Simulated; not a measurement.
# AlP: the cost of one run

Computed with an electronic-structure code (DFT PBE, scalar-relativistic, plane waves, PAW, unless a step's input says otherwise).

1 further run of the same task is left out (for a known fault of the program).

**1. The system as given**

The structure is hexagonal, space group P-6m2 (No. 187). Conventional cell: a = 3.567 Å, b = 3.567 Å, c = 3.059 Å, α = 90.00°, β = 90.00°, γ = 120.00°. Al (site symmetry -6m2) is surrounded by 6 P at 2.57 Å. P (site symmetry -6m2) has 6 Al at 2.57 Å as nearest neighbours.

As a file:

```cif
data_structure
_symmetry_space_group_name_H-M 'P-6m2'
_symmetry_Int_Tables_number 187
_cell_length_a 3.5673
_cell_length_b 3.5673
_cell_length_c 3.0591
_cell_angle_alpha 90.000
_cell_angle_beta 90.000
_cell_angle_gamma 120.000
_cell_volume 33.71
loop_
_atom_site_label
_atom_site_type_symbol
_atom_site_symmetry_multiplicity
_atom_site_Wyckoff_symbol
_atom_site_fract_x
_atom_site_fract_y
_atom_site_fract_z
_atom_site_occupancy
Al1 Al 1 f 0.66667 0.33333 0.50000 1
P1 P 1 a 0.00000 0.00000 0.00000 1
```

It is the end of an earlier relaxation with the same method, from a database cell with other species swapped in; it needn't be the stable form of this composition. At a tolerance of 0.05 Å it has space group P-6m2 (No. 187); it has 16.86 Å³/atom, an uncorrected energy of -0.14 eV/atom over the elements.

**2. Bands, states and charges**

The input, input.yaml:

```yaml
crystal:
  lattice:
    - [3.5673327397, 0.0, 0.0]
    - [-1.7836663698, 3.0894007764, 0.0]
    - [0.0, 0.0, 3.0591165076]
  atoms:
    - { symbol: Al, position: [0.6666666667, 0.3333333333, 0.5] }
    - { symbol: P, position: [0.0, 0.0, 0.0] }
basis:
  ecutwfc: 420
kpoints:
  mp_grid: { grid: [18, 18, 18] }
  band_path:
    path:
      - [[0.0, 0.0, 0.0], [0.5, 0.0, 0.0], [0.33333333, 0.33333333, 0.0], [0.0, 0.0, 0.0], [0.0, 0.0, 0.5], [0.5, 0.0, 0.5], [0.33333333, 0.33333333, 0.5], [0.0, 0.0, 0.5]]
      - [[0.5, 0.0, 0.5], [0.5, 0.0, 0.0]]
      - [[0.33333333, 0.33333333, 0.5], [0.33333333, 0.33333333, 0.0]]
    npoints: 14
hamiltonian:
  xc: pbe
scf:
  occupations: { method: gaussian, width: 0.1 }
  n_extra_bands: 6
output:
  forces: true
  stress: true
  eigenvalues: true
  populations: true
  dos: { projected: true, de: 0.02, nscf_kmesh: { grid: [22, 22, 22] } }
  bader: true
  write_density: true
  write_potential: true
  elf: true
  volumetric_format: npy
```

Run with:

```console
$ dft run input.yaml --threads 1 --pin off --max-ram 2560MiB --backend cpu --events-out ev --progress --plain --runs-dir out
```

**Question.** How long does this run take on 1 thread of Intel Xeon at 2.70GHz, shared host, and how much memory does it need?

About 66 s, with a peak of 0.46 GiB.
